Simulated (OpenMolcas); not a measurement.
# Os⁴⁺ among point charges: CASSCF and CASPT2 levels and susceptibility, part 2 of 2

Aim: the splitting of the states of Os⁴⁺ in the field of 6 point charges, its lowest levels with spin-orbit coupling and its magnetic susceptibility.

OpenMolcas 26.06; ANO-RCC-VDZP, DKH2, active space 4 electrons in 5 orbitals (5d), orbitals: per spin and parity. Surroundings: 6 point charges of -1.7 e arranged as a trigonal prism (D3h), 2.25 Å from the ion, with a polar angle of 39.8° against the regular 49.1°.

## 7. CASPT2: IPEA 0.25, imaginary shift 0.1 (closed shells correlated: 4f 5s 5p)

a.inp

```
>>> COPY JOB001 $Project.JobIph
&CASPT2
Multistate=5 1 2 3 4 5
NoMult
Frozen=23
IPEA=0.25
Imaginary=0.1
MaxIter=60
WThr=0.0 0.3 0.05
PrWF=0.5
NoMix
>>> COPY JOB002 $Project.JobIph
&CASPT2
Multistate=45 1 2 3 4 5 6 7 8 9 10 11 12 13 14 15 16 17 18 19 20 21 22
23 24 25 26 27 28 29 30 31 32 33 34 35 36 37 38 39 40 41 42 43 44 45
NoMult
Frozen=23
IPEA=0.25
Imaginary=0.1
MaxIter=60
WThr=0.0 0.3 0.05
PrWF=0.5
NoMix
>>> COPY JOB003 $Project.JobIph
&CASPT2
Multistate=50 1 2 3 4 5 6 7 8 9 10 11 12 13 14 15 16 17 18 19 20 21 22
23 24 25 26 27 28 29 30 31 32 33 34 35 36 37 38 39 40 41 42 43 44 45 46
47 48 49 50
NoMult
Frozen=23
IPEA=0.25
Imaginary=0.1
MaxIter=60
WThr=0.0 0.3 0.05
PrWF=0.5
NoMix
```

The log of the run:

```text
Orbital specifications:
      -----------------------

      Symmetry species                           1
                                                 a
      Frozen orbitals                           23
      Inactive orbitals                         11
      Active orbitals                            5
      Secondary orbitals                        29
      Deleted orbitals                           0
      Number of basis functions                 68
Type of calculation                        SS-CASPT2
      Fock operator                              state-specific
      IPEA shift                                 0.25
      Real shift                                 0.00
      Imaginary shift                            0.10
      The input orbitals will be transformed to quasi-canonical
Reference energy:      -17243.9141124825
      E2 (Non-variational):      -0.6781796264
      Shift correction:          -0.0000980900
      E2 (Variational):          -0.6782777164
      Total energy:          -17244.5923901989
      Residual norm:              0.0000001885
      Reference weight:           0.93664
      Contributions to the CASPT2 correlation energy
      Active & Virtual Only:         -0.0216774712
      One Inactive Excited:          -0.1492877582
      Two Inactive Excited:          -0.5072143970
Reference energy:      -17243.9141124636
      E2 (Non-variational):      -0.6781797811
      Shift correction:          -0.0000980897
      E2 (Variational):          -0.6782778707
      Total energy:          -17244.5923903344
      Residual norm:              0.0000001884
      Reference weight:           0.93664
      Contributions to the CASPT2 correlation energy
      Active & Virtual Only:         -0.0216774619
      One Inactive Excited:          -0.1492879375
      Two Inactive Excited:          -0.5072143817
::    CASPT2 Root  1     Total energy: -17244.59239020
::    CASPT2 Root  2     Total energy: -17244.59239033
::    CASPT2 Root  3     Total energy: -17244.58192512
::    CASPT2 Root  4     Total energy: -17244.52804872
::    CASPT2 Root  5     Total energy: -17244.52873075
Orbital specifications:
      -----------------------

      Symmetry species                           1
                                                 a
      Frozen orbitals                           23
      Inactive orbitals                         11
      Active orbitals                            5
      Secondary orbitals                        29
      Deleted orbitals                           0
      Number of basis functions                 68
Type of calculation                        SS-CASPT2
      Fock operator                              state-specific
      IPEA shift                                 0.25
      Real shift                                 0.00
      Imaginary shift                            0.10
      The input orbitals will be transformed to quasi-canonical
Reference energy:      -17243.8580194283
      E2 (Non-variational):      -0.6842080816
      Shift correction:          -0.0001665699
      E2 (Variational):          -0.6843746516
      Total energy:          -17244.5423940799
      Residual norm:              0.0000000844
      Reference weight:           0.93290
      Contributions to the CASPT2 correlation energy
      Active & Virtual Only:         -0.0273190269
      One Inactive Excited:          -0.1471713854
      Two Inactive Excited:          -0.5097176693
Reference energy:      -17243.8580194271
      E2 (Non-variational):      -0.6841302627
      Shift correction:          -0.0001614369
      E2 (Variational):          -0.6842916996
      Total energy:          -17244.5423111267
      Residual norm:              0.0000000810
      Reference weight:           0.93306
      Contributions to the CASPT2 correlation energy
      Active & Virtual Only:         -0.0272365848
      One Inactive Excited:          -0.1471759971
      Two Inactive Excited:          -0.5097176808
::    CASPT2 Root  1     Total energy: -17244.54239408
::    CASPT2 Root  2     Total energy: -17244.54231113
::    CASPT2 Root  3     Total energy: -17244.52842557
::    CASPT2 Root  4     Total energy: -17244.52839245
::    CASPT2 Root  5     Total energy: -17244.52767297
::    CASPT2 Root  6     Total energy: -17244.52767231
::    CASPT2 Root  7     Total energy: -17244.51601356
::    CASPT2 Root  8     Total energy: -17244.51296471
::    CASPT2 Root  9     Total energy: -17244.51296438
::    CASPT2 Root 10     Total energy: -17244.51015077
::    CASPT2 Root 11     Total energy: -17244.51015147
::    CASPT2 Root 12     Total energy: -17244.50003613
::    CASPT2 Root 13     Total energy: -17244.50011637
::    CASPT2 Root 14     Total energy: -17244.49745387
::    CASPT2 Root 15     Total energy: -17244.49613186
::    CASPT2 Root 16     Total energy: -17244.49735820
::    CASPT2 Root 17     Total energy: -17244.49600472
::    CASPT2 Root 18     Total energy: -17244.49600464
::    CASPT2 Root 19     Total energy: -17244.48877974
::    CASPT2 Root 20     Total energy: -17244.48877833
::    CASPT2 Root 21     Total energy: -17244.48046983
::    CASPT2 Root 22     Total energy: -17244.46546200
::    CASPT2 Root 23     Total energy: -17244.46290848
::    CASPT2 Root 24     Total energy: -17244.46290671
::    CASPT2 Root 25     Total energy: -17244.44955840
::    CASPT2 Root 26     Total energy: -17244.44947056
::    CASPT2 Root 27     Total energy: -17244.44409273
::    CASPT2 Root 28     Total energy: -17244.44408874
::    CASPT2 Root 29     Total energy: -17244.44283190
::    CASPT2 Root 30     Total energy: -17244.44279385
Orbital specifications:
      -----------------------

      Symmetry species                           1
                                                 a
      Frozen orbitals                           23
      Inactive orbitals                         11
      Active orbitals                            5
      Secondary orbitals                        29
      Deleted orbitals                           0
      Number of basis functions                 68
Type of calculation                        SS-CASPT2
      Fock operator                              state-specific
      IPEA shift                                 0.25
      Real shift                                 0.00
      Imaginary shift                            0.10
      The input orbitals will be transformed to quasi-canonical
Reference energy:      -17243.8190278903
      E2 (Non-variational):      -0.6887699620
      Shift correction:          -0.0001098424
      E2 (Variational):          -0.6888798043
      Total energy:          -17244.5079076946
      Residual norm:              0.0000008248
      Reference weight:           0.93390
      Contributions to the CASPT2 correlation energy
      Active & Virtual Only:         -0.0284870255
      One Inactive Excited:          -0.1467111183
      Two Inactive Excited:          -0.5135718182
Reference energy:      -17243.7990944050
      E2 (Non-variational):      -0.6837447570
      Shift correction:          -0.0001165307
      E2 (Variational):          -0.6838612877
      Total energy:          -17244.4829556927
      Residual norm:              0.0000006352
      Reference weight:           0.93440
      Contributions to the CASPT2 correlation energy
      Active & Virtual Only:         -0.0248315780
      One Inactive Excited:          -0.1513734101
      Two Inactive Excited:          -0.5075397689
::    CASPT2 Root  1     Total energy: -17244.50790769
::    CASPT2 Root  2     Total energy: -17244.48295569
::    CASPT2 Root  3     Total energy: -17244.48284520
::    CASPT2 Root  4     Total energy: -17244.48369773
::    CASPT2 Root  5     Total energy: -17244.48376743
::    CASPT2 Root  6     Total energy: -17244.47856627
::    CASPT2 Root  7     Total energy: -17244.47856410
::    CASPT2 Root  8     Total energy: -17244.48445093
::    CASPT2 Root  9     Total energy: -17244.48434111
::    CASPT2 Root 10     Total energy: -17244.48356246
::    CASPT2 Root 11     Total energy: -17244.48394911
::    CASPT2 Root 12     Total energy: -17244.46573074
::    CASPT2 Root 13     Total energy: -17244.46597598
::    CASPT2 Root 14     Total energy: -17244.46706829
::    CASPT2 Root 15     Total energy: -17244.46699530
::    CASPT2 Root 16     Total energy: -17244.44824992
::    CASPT2 Root 17     Total energy: -17244.44779741
::    CASPT2 Root 18     Total energy: -17244.44778793
::    CASPT2 Root 19     Total energy: -17244.45075306
::    CASPT2 Root 20     Total energy: -17244.44621768
::    CASPT2 Root 21     Total energy: -17244.44621873
::    CASPT2 Root 22     Total energy: -17244.43661899
::    CASPT2 Root 23     Total energy: -17244.43666109
::    CASPT2 Root 24     Total energy: -17244.43145251
::    CASPT2 Root 25     Total energy: -17244.43159207
::    CASPT2 Root 26     Total energy: -17244.43384664
::    CASPT2 Root 27     Total energy: -17244.43384665
::    CASPT2 Root 28     Total energy: -17244.39920340
::    CASPT2 Root 29     Total energy: -17244.39917267
::    CASPT2 Root 30     Total energy: -17244.38977912
```

This run took 33 s in all on 1 thread of Arm Neoverse V2, shared host.

SS-CASPT2: lowest energy less the reference's lowest, -0.6783 hartree; reference weights 0.924 to 0.937.

Spin-free states, with their symmetry labels:

| state | degeneracy | E (cm-1) | free-ion L (%) |
| --- | --- | --- | --- |
| 5E | 2 | 0 | D (100) |
| 5A1 | 1 | 2297 | D (100) |
| 3E | 2 | 10982 | G (41) |
| 3A1 | 1 | 14039 | G (46) |
| 3A2 | 1 | 14046 | G (46) |
| 5E | 2 | 14046 | D (100) |
| 3E | 2 | 14204 | F (31) |
| 3A2 | 1 | 16763 | H (60) |
| 3E | 2 | 17432 | H (100) |
| 3E | 2 | 18049 | H (53) |
| 1A1 | 1 | 18542 | G (73) |
| 3E | 2 | 20261 | H (70) |
| 3A2 | 1 | 20836 | F (88) |
| 3A1 | 1 | 20857 | F (88) |
| 3A2 | 1 | 21126 | P (64) |
| 3E | 2 | 21154 | P (51) |
| 3E | 2 | 22740 | F (58) |
| 1A1 | 1 | 23690 | F (70) |
| 1A2 | 1 | 23714 | F (70) |
| 1E | 2 | 23843 | I (35) |
| 1E | 2 | 23848 | G (87) |
| 1E | 2 | 24030 | I (76) |
| 3A1 | 1 | 24564 | G (71) |
| 1E | 2 | 24982 | I (100) |

With spin-orbit coupling:

```csv
E (cm-1),Degeneracy,Label,2S+1,g
0,1,A1,5,
3180,2,E,5,0.00 0.00 4.08
6420,1,A2,5,
6970,2,E,5,0.00 0.00 6.49
7420,2,E,5,0.00 0.00 3.83
8330,1,A1,5,
8330,1,A2,5,
10540,2,E,5,0.00 0.00 6.31
11970,1,A1,5,
12240,2,E,5,0.00 0.00 3.59
15940,1,A1,5,
16070,1,A2,3,
16070,1,A1,3,
16410,2,E,3,0.00 0.00 5.19
17230,1,A2,5,
17740,2,E,3,0.00 0.00 8.58
19570,2,E,3,0.00 0.00 1.09
20450,1,A1,5,
21060,2,E,3,0.00 0.00 0.72
21410,2,E,5,0.00 0.00 3.58
22640,1,A1,5,
22640,1,A2,5,
22900,2,E,3,0.00 0.00 9.80
22920,2,E,3,0.00 0.00 2.30
```

Powder χT (cm³ K/mol): 0.00 at 2 K, 0.00 at 5 K, 0.00 at 10 K, 0.01 at 20 K, 0.02 at 50 K, 0.03 at 100 K, 0.05 at 150 K, 0.07 at 200 K, 0.08 at 250 K, 0.10 at 300 K.

## 8. The methods side by side

A. CASSCF
B. SS-CASPT2, IPEA 0.25, imaginary shift 0.1 (closed shells correlated: 4f 5s 5p)

| method | ground state | first state of that spin (cm-1) | first gap with spin-orbit (cm-1) | χT at 300 K |
| --- | --- | --- | --- | --- |
| A | 5E | 5A1 1821 | 2828.8 | 0.11 |
| B | 5E | 5A1 2297 | 3176.1 | 0.10 |

## 9. Results

The summary covers parts 1 to 2.

```
                                            quantity                                                                           value
                                              method  SS-CASPT2, IPEA 0.25, imaginary shift 0.1 (closed shells correlated: 4f 5s 5p)
                              spin-free ground state                                                  5E, 2-fold in its orbital part
first state of the same spin within the active space                                                                5A1 at 2300 cm⁻¹
                                        lowest level                                                                       1-fold A1
                                          next level                                                                     3176.1 cm⁻¹
                                         χT at 300 K                                                                  0.10 cm³ K/mol
                           effective moment at 300 K                                                                         0.89 μB
```

Cost by method:

| method | time of its own steps | time with the reference |
| --- | --- | --- |
| A. CASSCF | 26 s | 26 s |
| B. SS-CASPT2, IPEA 0.25, imaginary shift 0.1, +4f 5s 5p | 33 s | 59 s |

Times are of one thread on a shared host.

In words: The spin-free ground state (5E) comes to 100 % from free-ion D terms and keeps the highest spin of the shell. χT at 300 K is 0.10, against 3.01 cm³ K/mol for the spin alone, so spin-orbit coupling lowers it. An active space of the d shell alone favours high spin; real ions in strong fields can be low spin. CASPT2 does not keep the components of a term degenerate, and the means are used. The field of point charges can differ much from that of real complexes. With metal d orbitals alone active, the gaps between spin states are rough; where two lie within a few thousand cm-1, their order is open. This is an electrostatic model: the charges have no orbitals.
